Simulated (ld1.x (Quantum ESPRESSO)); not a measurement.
# Ytterbium: generating and testing an ultrasoft potential

Aim: build the potential from the settings below, then test how well it stands in for the atom: other configurations, scattering, ghost states and the plane-wave cutoff that it needs.

Program: ld1.x (Quantum ESPRESSO) 7.5. Reference atom: PBE, scalar-relativistic, spherical and spin-unpolarised. All values are calculated.

## Step 1: The atom and the settings

The settings as typed:

```
element                 : ytterbium (Yb, Z = 70)
type                    : ultrasoft
frozen core             : [Kr] 4d10 5s2
valence charge          : 22
reference configuration : 4f13 5p6 5d0 6s0 6p0 (charge +3)
partial waves           : 6s (bound, empty): rcut 2.65, rcutus 2.90 bohr; 6s channel at 3.15 Ry: rcut 2.65, rcutus 2.90 bohr; 5p (bound): rcut 1.90, rcutus 2.05 bohr; 6p (bound, empty): rcut 1.90, rcutus 2.05 bohr; 5d (bound, empty): rcut 2.10, rcutus 2.55 bohr; 5d channel at -1.4 Ry: rcut 2.10, rcutus 2.55 bohr; 4f (bound): rcut 0.60, rcutus 0.65 bohr; 4f channel at 2.75 Ry: rcut 0.60, rcutus 0.65 bohr
local potential         : all-electron potential smoothed inside 1.90 bohr (lloc = -2)
core correction         : not asked for
augmentation charge     : PSQ, inside the norm-conserving radii
```

The nodes and maxima of the atom's own shells, from an earlier all-electron run, set the scale for the radii.

All-electron outer shells of the reference configuration (PBE, scalar-relativistic, ld1.x):

```json
{"shell": "4d", "level (eV)": "-211.82", "outermost node (bohr)": "0.24", "outermost maximum (bohr)": "0.49"}
{"shell": "5s", "level (eV)": "-85.77", "outermost node (bohr)": "0.58", "outermost maximum (bohr)": "1.07"}
{"shell": "5p", "level (eV)": "-57.10", "outermost node (bohr)": "0.62", "outermost maximum (bohr)": "1.21"}
{"shell": "4f", "level (eV)": "-36.00", "outermost node (bohr)": "–", "outermost maximum (bohr)": "0.48"}
{"shell": "5d", "level (eV)": "-25.06", "outermost node (bohr)": "0.70", "outermost maximum (bohr)": "1.67"}
{"shell": "6s", "level (eV)": "-24.25", "outermost node (bohr)": "1.41", "outermost maximum (bohr)": "2.66"}
{"shell": "6p", "level (eV)": "-18.02", "outermost node (bohr)": "1.66", "outermost maximum (bohr)": "3.16"}
```

## Step 2: The generation run

Contents of Yb.in:

```
 &input
   title='Yb', zed=70., rel=1, dft='PBE', iswitch=3,
   config='[Xe] 4f13 5d0 6s0 6p0',
   nld=4, rlderiv=3.15, eminld=-6.0, emaxld=5.0, deld=0.02
 /
 &inputp
   pseudotype=3, tm=.true., lloc=-2, rcloc=1.90,
   nlcc=.false.,
   which_augfun='PSQ', rmatch_augfun_nc=.true.,
   file_pseudopw='Yb.UPF', file_wfcaegen='ae.wfc', file_wfcncgen='nc.wfc', file_beta='beta', file_chi='chi', file_wfcusgen='us.wfc'
 /
8
6S  1  0   0.00   0.00  2.65  2.90  0.0
6S  1  0   0.00   3.15  2.65  2.90  0.0
5P  2  1   6.00   0.00  1.90  2.05  0.0
6P  3  1   0.00   0.00  1.90  2.05  0.0
5D  3  2   0.00   0.00  2.10  2.55  0.0
5D  3  2   0.00  -1.40  2.10  2.55  0.0
4F  4  3  13.00   0.00  0.60  0.65  0.0
4F  4  3   0.00   2.75  0.60  0.65  0.0
 &test
   configts(1)='4f13 5p6 5d0 6s0 6p0'
 /
```

Command:

```console
$ ld1.x < Yb.in > Yb.out
```

Output in Yb.out (without the banner and most projector matrices):

```text
     Program LD1 v.7.5
     --------------------------- All-electron run ----------------------------

     Yb
     scalar relativistic calculation

     atomic number is 70.00
     dft =PBE   lsd =0 sic =0 latt =0  beta=0.20 tr2=1.0E-14
     Exchange-correlation= PBE
                           (   1   4   3   4   0   0   0)
     mesh =1269 r(mesh) =  99.63413 a.u. xmin = -7.00 dx = 0.01250
     1 Ry =  13.60569312 eV, c = 137.03599908

     n l     nl                  e(Ry)          e(Ha)          e(eV)
     1 0     1S 1( 2.00)     -4503.9404     -2251.9702    -61279.2304
     2 0     2S 1( 2.00)      -765.1420      -382.5710    -10410.2879
     2 1     2P 1( 6.00)      -674.5713      -337.2856     -9178.0100
     3 0     3S 1( 2.00)      -174.4276       -87.2138     -2373.2087
     3 1     3P 1( 6.00)      -147.1312       -73.5656     -2001.8225
     4 0     4S 1( 2.00)       -36.3303       -18.1651      -494.2986
     4 1     4P 1( 6.00)       -27.3648       -13.6824      -372.3170
     3 2     3D 1(10.00)      -113.9212       -56.9606     -1549.9766
     5 0     5S 1( 2.00)        -6.3040        -3.1520       -85.7699
     5 1     5P 1( 6.00)        -4.1969        -2.0984       -57.1011
     4 2     4D 1(10.00)       -15.5685        -7.7843      -211.8207
     4 3     4F 1(13.00)        -2.6456        -1.3228       -35.9946
     5 2     5D 1( 0.00)        -1.8420        -0.9210       -25.0614
     6 0     6S 1( 0.00)        -1.7821        -0.8910       -24.2465
     6 1     6P 1( 0.00)        -1.3243        -0.6621       -18.0177

     final scf error:  1.3E-15 reached in  30 iterations

     Etot =  -28116.284060 Ry,  -14058.142030 Ha, -382541.532678 eV

     Ekin =   30645.250653 Ry,   15322.625326 Ha,  416949.876062 eV
     Encl =  -69052.856072 Ry,  -34526.428036 Ha, -939511.968983 eV
     Eh   =   10874.793109 Ry,    5437.396555 Ha,  147959.097822 eV
     Exc  =    -583.471750 Ry,    -291.735875 Ha,   -7938.537578 eV

     normalization and overlap integrals

     s(1S/1S) =  1.000000  <r> =   0.0197  <r2> =    0.0005  r(max) =   0.0123
     s(2S/2S) =  1.000000  <r> =   0.0833  <r2> =    0.0082  r(max) =   0.0708
     s(2P/2P) =  1.000000  <r> =   0.0741  <r2> =    0.0067  r(max) =   0.0572
     s(3S/3S) =  1.000000  <r> =   0.2167  <r2> =    0.0537  r(max) =   0.1997
     s(3P/3P) =  1.000000  <r> =   0.2162  <r2> =    0.0542  r(max) =   0.1972
     s(4S/4S) =  1.000000  <r> =   0.4875  <r2> =    0.2684  r(max) =   0.4557
     s(4P/4P) =  1.000000  <r> =   0.5177  <r2> =    0.3050  r(max) =   0.4790
     s(3D/3D) =  1.000000  <r> =   0.1961  <r2> =    0.0451  r(max) =   0.1595
     s(5S/5S) =  1.000000  <r> =   1.1859  <r2> =    1.5811  r(max) =   1.0661
     s(5P/5P) =  1.000000  <r> =   1.3901  <r2> =    2.1888  r(max) =   1.2080
     s(4D/4D) =  1.000000  <r> =   0.5587  <r2> =    0.3623  r(max) =   0.4912
     s(4F/4F) =  1.000000  <r> =   0.7321  <r2> =    0.7014  r(max) =   0.4790
     s(5D/5D) =  1.000000  <r> =   2.0510  <r2> =    4.8623  r(max) =   1.6720
     s(6S/6S) =  1.000000  <r> =   2.8874  <r2> =    9.2801  r(max) =   2.6552
     s(6P/6P) =  1.000000  <r> =   3.4532  <r2> =   13.3107  r(max) =   3.1629

     ------------------------ End of All-electron run ------------------------

     --------------------- Generating US pseudopotential ---------------------

      Generating local potential from pseudized AE potential:
      Matching radius rcloc =   1.9000
      Enforcing V''(0)=0 (lloc=-2)

      Local pseudo, rcloc= 1.918 Estimated cut-off energy=     8.49 Ry
      Wfc-us  6S rcutus= 2.934  Estimated cut-off energy=     5.44 Ry
      Wfc-us  6S rcutus= 2.934  Estimated cut-off energy=    13.96 Ry
      Wfc-us  5P rcutus= 2.068  Estimated cut-off energy=    19.80 Ry
      Wfc-us  6P rcutus= 2.068  Estimated cut-off energy=    36.54 Ry
      Wfc-us  5D rcutus= 2.526  Estimated cut-off energy=    18.28 Ry
      Wfc-us  5D rcutus= 2.526  Estimated cut-off energy=    20.74 Ry
      Wfc-us  4F rcutus= 0.655  Estimated cut-off energy=   361.37 Ry
      Wfc-us  4F rcutus= 0.655  Estimated cut-off energy=   385.16 Ry

     Q pseudized with Bessel functions
     Expected ecutrho=    1588.3098 due to l1=  3   l2=  3

     ------------------- End of pseudopotential generation -------------------

     [... the all-electron block is printed once more ...]


     Computing logarithmic derivative in   3.14330
     Computing logarithmic derivative in   3.14330
     Computing the partial wave expansion
     R is outside the sphere for l=    0 j= 0.00
     R is outside the sphere for l=    0 j= 0.00
     R is outside the sphere for l=    1 j= 0.00
     R is outside the sphere for l=    1 j= 0.00
     R is outside the sphere for l=    2 j= 0.00
     R is outside the sphere for l=    2 j= 0.00
     R is outside the sphere for l=    3 j= 0.00
     R is outside the sphere for l=    3 j= 0.00

     ---------------------- Testing the pseudopotential ----------------------

     Yb
     scalar relativistic calculation

     atomic number is 70.00   valence charge is 22.00
     dft =PBE   lsd =0 sic =0 latt =0  beta=0.20 tr2=1.0E-14
     mesh =1269 r(mesh) =  99.63413 xmin = -7.00 dx = 0.01250

     n l     nl             e AE (Ry)        e PS (Ry)    De AE-PS (Ry)
     4 3     4F   1(13.00)       -2.64555       -2.64555        0.00000
     2 1     5P   1( 6.00)       -4.19685       -4.19685        0.00000
     3 2     5D   1( 0.00)       -1.84198       -1.84198        0.00000
     1 0     6S   1( 0.00)       -1.78208       -1.78208        0.00000
     3 1     6P   1( 0.00)       -1.32428       -1.32427       -0.00001

     eps = 6.9E-15  iter =  4

     Etot =  -28116.284060 Ry,  -14058.142030 Ha, -382541.532678 eV
     Etotps =  -413.515767 Ry,    -206.757883 Ha,   -5626.168623 eV

     Ekin =     459.568304 Ry,     229.784152 Ha,    6252.745311 eV
     Encl =    -820.372962 Ry,    -410.186481 Ha,  -11161.742761 eV
     Ehrt =     365.757999 Ry,     182.878999 Ha,    4976.391088 eV
     Ecxc =     -38.593018 Ry,     -19.296509 Ha,    -525.084754 eV
     Epseu=    -379.876090 Ry,    -189.938045 Ha,   -5168.477507 eV

     ---------------------- End of pseudopotential test ----------------------
```

It took 1.6 s on 1 thread of Neoverse-V1, shared host. This counts the later configuration tests of the new file too.

All-electron and pseudo partial waves u(r) = r·R(r), from the program's wave files:

```csv
r (bohr),6p AE,6p PS
0.145,-0.1315,-0.0413
0.290,0.0920,-0.1538
0.435,0.1924,-0.3068
0.580,0.0383,-0.4593
0.725,-0.1570,-0.5725
0.870,-0.2896,-0.6197
1.015,-0.3410,-0.5929
1.160,-0.3238,-0.5020
1.305,-0.2581,-0.3691
1.450,-0.1626,-0.2195
1.595,-0.0520,-0.0736
1.740,0.0626,0.0579
1.885,0.1738,0.1735
2.030,0.2764,0.2764
2.175,0.3675,0.3675
2.320,0.4456,0.4456
2.465,0.5099,0.5099
2.610,0.5606,0.5606
2.755,0.5981,0.5981
2.900,0.6232,0.6232
3.045,0.6371,0.6371
3.190,0.6409,0.6409
3.335,0.6363,0.6363
3.480,0.6246,0.6246
3.625,0.6071,0.6071
3.770,0.5851,0.5851
```

## Step 3: Configuration tests

Contents of Yb.test.in:

```
 &input
   title='Yb', zed=70., rel=1, dft='PBE', iswitch=2,
   config='[Xe] 4f13 5d0 6s0 6p0'
 /
 &test
   file_pseudo='Yb.UPF', nconf=8,
   configts(1)='4f13 5p6 5d0 6s0 6p0',
   configts(2)='4f14 5p6 5d0 6s2 6p0',
   configts(3)='4f14 5p6 5d0 6s1 6p0',
   configts(4)='4f14 5p6 5d0 6s0 6p0',
   configts(5)='4f13 5p6 5d0 6s2 6p0',
   configts(6)='4f14 5p6 5d0 6s1 6p1',
   configts(7)='4f14 5p6 5d0 6s0 6p2',
   configts(8)='4f12 5p6 5d0 6s0 6p0'
 /
```

Command:

```console
$ ld1.x < Yb.test.in > Yb.test.out
```

Yb.test.out, the pseudopotential blocks:

```text
     ---------------------- Testing the pseudopotential ----------------------

     Yb
     scalar relativistic calculation

     atomic number is 70.00   valence charge is 22.00
     dft =PBE   lsd =0 sic =0 latt =0  beta=0.20 tr2=1.0E-14
     mesh =1269 r(mesh) =  99.63413 xmin = -7.00 dx = 0.01250

     n l     nl             e AE (Ry)        e PS (Ry)    De AE-PS (Ry)
     4 3     4F   1(13.00)       -2.64555       -2.64555        0.00000
     2 1     5P   1( 6.00)       -4.19685       -4.19685        0.00000
     3 2     5D   1( 0.00)       -1.84198       -1.84198        0.00000
     1 0     6S   1( 0.00)       -1.78208       -1.78208        0.00000
     3 1     6P   1( 0.00)       -1.32428       -1.32427       -0.00001

     eps = 7.1E-15  iter =  4

     Etot =  -28116.284060 Ry,  -14058.142030 Ha, -382541.532677 eV
     Etotps =  -413.515767 Ry,    -206.757883 Ha,   -5626.168624 eV

     Ekin =     459.568304 Ry,     229.784152 Ha,    6252.745311 eV
     Encl =    -820.372962 Ry,    -410.186481 Ha,  -11161.742761 eV
     Ehrt =     365.757999 Ry,     182.878999 Ha,    4976.391088 eV
     Ecxc =     -38.593018 Ry,     -19.296509 Ha,    -525.084755 eV
     Epseu=    -379.876090 Ry,    -189.938045 Ha,   -5168.477507 eV

     ---------------------- End of pseudopotential test ----------------------
```

7 tests gave no usable energy difference (4f14 5p6 5d0 6s2 6p0; 4f14 5p6 5d0 6s1 6p0; 4f14 5p6 5d0 6s0 6p0; 4f13 5p6 5d0 6s2 6p0; others); the test run stopped with "negative rho".

## Step 4: Logarithmic derivatives

Taken from the files of the generation run. The phase is arctan(r·u′/u) with u = r·R, unwrapped, with energies in Ry. A pole is an energy at which the radial function vanishes at the test radius. The pseudo phase is shifted by a multiple of π to meet the all-electron one at the reference energy. Levels narrower than the energy grid can be missing from the poles. The last column is the largest difference on the grid between −1 and +1 Ry.

| channel | radius (bohr) | reference (Ry) | poles AE | poles PS | window around the reference with phases within 0.05 rad (Ry) | largest difference near zero (rad) |
| --- | --- | --- | --- | --- | --- | --- |
| s | 3.14 | -1.78 | -0.46 | -2.53, -0.44 | above -2.3 | 0.003 |
| p | 3.14 | -1.32 | -4.16, 0.76 | -4.16, 0.73 | below 2.7 | 0.003 |
| d | 3.14 | -1.84 | -1.52, 2.92 | -1.52, 2.80 | below 3.7 | 0.015 |
| f | 3.14 | -2.65 | -2.65, 1.15 | -2.65, 1.16 | the whole range | 0.007 |

Phases (rad) along the scan:

```csv
E (Ry),d AE,d PS,s AE,s PS
-6.00,1.418,1.418,1.412,4.545
-5.48,1.408,1.408,1.394,4.531
-4.96,1.395,1.395,1.376,4.513
-4.44,1.378,1.378,1.352,4.488
-3.92,1.355,1.355,1.317,4.451
-3.40,1.319,1.320,1.260,4.390
-2.88,1.253,1.253,1.147,4.253
-2.36,1.041,1.041,0.797,0.866
-1.84,-1.149,-1.149,-0.645,-0.645
-1.32,-1.660,-1.660,-1.333,-1.331
-0.80,-1.812,-1.812,-1.510,-1.506
-0.28,-2.011,-2.011,-1.596,-1.593
0.24,-2.650,-2.642,-1.660,-1.657
0.76,-4.036,-4.027,-1.726,-1.723
1.28,-4.447,-4.445,-1.819,-1.816
1.80,-4.585,-4.585,-2.010,-2.007
2.32,-4.657,-4.661,-2.716,-2.712
2.84,-4.706,-4.717,-4.059,-4.059
3.36,-4.746,-4.772,-4.424,-4.424
3.88,-4.786,-4.858,-4.548,-4.548
4.40,-4.833,-5.210,-4.612,-4.613
4.92,-4.902,-7.493,-4.653,-4.655
```

## Step 5: Cutoff and ghost test in a Bessel basis

A separate test, outside the generator: the pseudo-atom's Hamiltonian at the reference potential is diagonalised in spherical Bessel functions j_l(qr) that vanish at 20 bohr, with q² up to the cutoff.

All-electron valence levels (Ry): 6s -1.7821, 5p -4.1969, 6p -1.3243, 5d -1.8420, 4f -2.6456. The lowest levels of each channel (Ry) by cutoff; the last column sums, over occupied levels, occupation times the distance from the level at 400 Ry. A positive value at high cutoff is not a bound level.

```csv
cutoff (Ry),s #1,s #2,p #1,p #2,d #1,f #1,Σ f·Δε (mRy)
8,-2.2062,-1.7818,-4.0415,-1.2261,-1.6583,-0.6680,26587.1
15,-2.5358,-1.7821,-4.1914,-1.2875,-1.8400,-0.6834,25487.5
25,-2.5415,-1.7821,-4.1964,-1.3199,-1.8418,-0.6940,25319.6
40,-2.5422,-1.7821,-4.1968,-1.3240,-1.8420,-0.7044,25181.9
55,-2.5422,-1.7821,-4.1969,-1.3243,-1.8420,-0.7128,25072.0
90,-2.5422,-1.7821,-4.1969,-1.3243,-1.8420,-0.7346,24788.7
120,-2.5422,-1.7821,-4.1969,-1.3243,-1.8420,-0.8017,23916.1
180,-2.5422,-1.7821,-4.1969,-1.3243,-1.8420,-1.7534,11544.9
260,-2.5422,-1.7821,-4.1969,-1.3243,-1.8420,-2.5905,661.7
400,-2.5422,-1.7821,-4.1969,-1.3243,-1.8420,-2.6414,0.0
```

The sum stays within 10 mRy only somewhere over 300 Ry and within 1 mRy only somewhere over 300 Ry. The sum leaves out empty levels, which can need more. Ghost test: ghost state, bound below the all-electron valence or empty levels of the same l: s at -34.6 eV.

## Step 6: Results

| quantity | value |
| --- | --- |
| cutoffs for 10 and 1 mRy, occupied levels | over 300 Ry and over 300 Ry |
| bound ghosts | s at -34.59 eV |
| configuration tests | no usable energy difference |
| largest phase difference near zero energy, channels read | 0.015 rad |
| lowest eigenvalue of the overlap (Bessel basis) | 0.136 (p) |
| density cutoff estimated by the generator | 1588 Ry |

In words: A bound ghost (s) makes it unfit for use: electrons can fall into a state that the atom doesn't have. The test run broke off, so later configurations gave nothing; no test gave an energy difference. By its cutoff, over 300 Ry for the looser tolerance, it is very hard. The slowest occupied level is 4f: taken alone it needs over 300 Ry to come within 1 mRy, against 21 Ry for 5p. Near zero energy the phases of the channels with partial waves agree within 0.015 rad. The pseudo curves have a pole with no partner nearby in the atom's: s at -2.53 Ry. All of this concerns the isolated atom, not yet a solid.
